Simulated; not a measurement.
# Lu2Au: one candidate of a structure search, part 3 of 3

The task: take a trial cell of Lu2Au to zero force and stress.

DFT PBE, scalar-relativistic, plane waves, PAW. The steps go on from the part before.

### Step 4. Final relaxation

The end of the coarse run is made exact in the group found at a tolerance of 0.06 Å and reduced to its primitive cell.

input.yaml

```yaml
crystal:
  lattice:
    - [4.3938570022, 0.0, 0.0]
    - [0.0, 4.3938570022, 0.0]
    - [0.0, 0.0, 5.3740050795]
  atoms:
    - { symbol: Lu, position: [0.5, 0.5, 0.5] }
    - { symbol: Lu, position: [0.0, 0.0, 0.5] }
    - { symbol: Au, position: [0.5, 0.5, 0.0] }
basis:
  ecutwfc: 420
kpoints:
  mp_grid: { grid: [10, 10, 10] }
hamiltonian:
  xc: pbe
scf:
  occupations: { method: gaussian, width: 0.1 }
output:
  forces: true
  stress: true
  eigenvalues: true
relax:
  adjacent_minimum: "off"
  f_tol: 0.01
  max_steps: 80
  cell: { stress_tol: 0.05 }
```

Run with:

```
$ dft run input.yaml --threads 1 --pin off --max-ram 2560MiB --backend cpu --events-out ev --progress --plain --runs-dir out
```

The program printed, cut to the lines that bear on the results:

```text
Warning: RAYON_NUM_THREADS=1 ignored (pool sized by the plan → 1); use --threads N
[...]
Pseudopotentials: kind: paw
Pseudopotential: Lu, paw, valence charge 25, recommended cutoff 420 eV (normal), Lu.paw
Pseudopotential: Au, paw, valence charge 19, recommended cutoff 420 eV (normal), Au.paw
Functional definition: PBE
[...]
Crystal: 3 atoms, lattice volume = 103.750 Å³
[...]
  F+E_penalty+E_count = -42612.02397411 eV   max|allowed force component| = 2.524e-29 eV/Å   (the final SCF, on the basis selected at the relaxed cell)
  cell:  # Å, volume = 105.2209 Å³
    - [4.423784877536248, 1.8009007033011754e-34, 0.0]
    - [1.8009007033011754e-34, 4.423784877536248, 0.0]
    - [0.0, 0.0, 5.376678726476706]
  atoms:
    - { symbol: Lu, position: [0.5, 0.5, 0.5] }
    - { symbol: Lu, position: [1.1980944149517542e-36, 5.729629040614083e-38, 0.5] }
    - { symbol: Au, position: [0.5, 0.5, 0.0] }
```

Run time: 2.1 min. Hardware: 1 thread of Arm Neoverse V2, shared host; peak memory 0.64 GiB.

Relaxation path:

```csv
step,energy from step 1 (eV/cell),largest force component (eV/Å),pressure (GPa),volume (Å³)
1,0.0000,0.0000,0.33,103.75
2,-0.0018,0.0000,0.08,104.90
3,-0.0018,0.0000,0.00,105.22
4,-0.0022,0.0000,0.00,105.22
```

Step 1 is the start. Step 4 repeats the geometry before it on a plane-wave basis chosen anew for that cell, so its energy need not be comparable with the rows above.

|  | before | after | change |
| --- | --- | --- | --- |
| a (Å) | 4.394 | 4.424 | +0.7 % |
| b (Å) | 4.394 | 4.424 | +0.7 % |
| c (Å) | 5.374 | 5.377 | 0.0 % |
| volume (Å³/atom) | 34.58 | 35.07 | +1.4 % |
| shortest distance (Å) | 2.687 | 2.688 | 0.0 % |
| space group (0.01 Å) | P4/mmm | P4/mmm | same |

The run keeps the 16 symmetry operations of the start, so it could not have lowered the symmetry.

### Step 5. Results

The summary covers parts 1 to 3. Changes of volume or cell count from the first structure of part 1.

```
                              quantity                                                                      value
symmetry at the end (tolerance 0.05 Å)                                               space group P4/mmm (No. 123)
                     conventional cell  a = 4.424 Å, b = 4.424 Å, c = 5.377 Å, α = 90.00°, β = 90.00°, γ = 90.00°
                                volume                                                              35.07 Å³/atom
              energy over the elements                                                              +0.72 eV/atom
                       gap on the mesh                                                               none (metal)
```

The space group P4/mmm (No. 123) is kept, and the volume per atom shrinks by 14.4 % from the first guess. With a positive formation energy it can't be a ground state. No finished test with a distortion of lower symmetry is shown, so the end may be a saddle point. Spin-orbit coupling is left out for Au, Lu.
